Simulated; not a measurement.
# Ge2W3: the cost of one run

Program: an electronic-structure code. Level of theory: DFT PBE, scalar-relativistic, plane waves, PAW. These are calculated values, not measurements.

**1. Starting point**

It takes space group Pm-3m (No. 221, cubic). The conventional cell has a = 4.501 Å, b = 4.501 Å, c = 4.501 Å, α = 90.00°, β = 90.00°, γ = 90.00°. Around Ge (site symmetry m-3m) lie 6 W at 2.25 Å. Ge (site symmetry m-3m) is surrounded by 12 W at 3.18 Å. Around W (site symmetry 4/mmm) lie 2 Ge at 2.25 Å.

As a file:

```cif
data_structure
_symmetry_space_group_name_H-M 'Pm-3m'
_symmetry_Int_Tables_number 221
_cell_length_a 4.5009
_cell_length_b 4.5009
_cell_length_c 4.5009
_cell_angle_alpha 90.000
_cell_angle_beta 90.000
_cell_angle_gamma 90.000
_cell_volume 91.18
loop_
_atom_site_label
_atom_site_type_symbol
_atom_site_symmetry_multiplicity
_atom_site_Wyckoff_symbol
_atom_site_fract_x
_atom_site_fract_y
_atom_site_fract_z
_atom_site_occupancy
Ge1 Ge 1 b 0.50000 0.50000 0.50000 1
Ge2 Ge 1 a 0.00000 0.00000 0.00000 1
W1 W 3 c 0.00000 0.50000 0.50000 1
```

A structure generator made this guess: random cell by space group and Wyckoff sites (Pm-3m, No. 221). Lengths come from tabulated atomic sizes and are only a guess.

**2. The guess as it stands, on a coarse mesh**

Contents of input.yaml:

```yaml
crystal:
  lattice:
    - [4.50090689, 0.0, 0.0]
    - [0.0, 4.50090689, 0.0]
    - [0.0, 0.0, 4.50090689]
  atoms:
    - { symbol: Ge, position: [0.5, 0.5, 0.5] }
    - { symbol: Ge, position: [0.0, 0.0, 0.0] }
    - { symbol: W, position: [0.0, 0.5, 0.5] }
    - { symbol: W, position: [0.5, 0.0, 0.5] }
    - { symbol: W, position: [0.5, 0.5, 0.0] }
basis:
  ecutwfc: 420
kpoints:
  mp_grid: { grid: [4, 4, 4] }
hamiltonian:
  xc: pbe
scf:
  occupations: { method: gaussian, width: 0.1 }
  lower_state_search: "off"
output:
  forces: true
  stress: true
  eigenvalues: true
```

The run is started by

```
> dft run input.yaml --threads 1 --pin off --max-ram 2560MiB --backend cpu --events-out ev --progress --plain --runs-dir out
```

Q: Estimate wall time and peak memory on 1 thread of Intel Xeon at 2.50GHz (Skylake/Cascade Lake), shared host.

About 4.9 s, with a peak of 0.38 GiB.
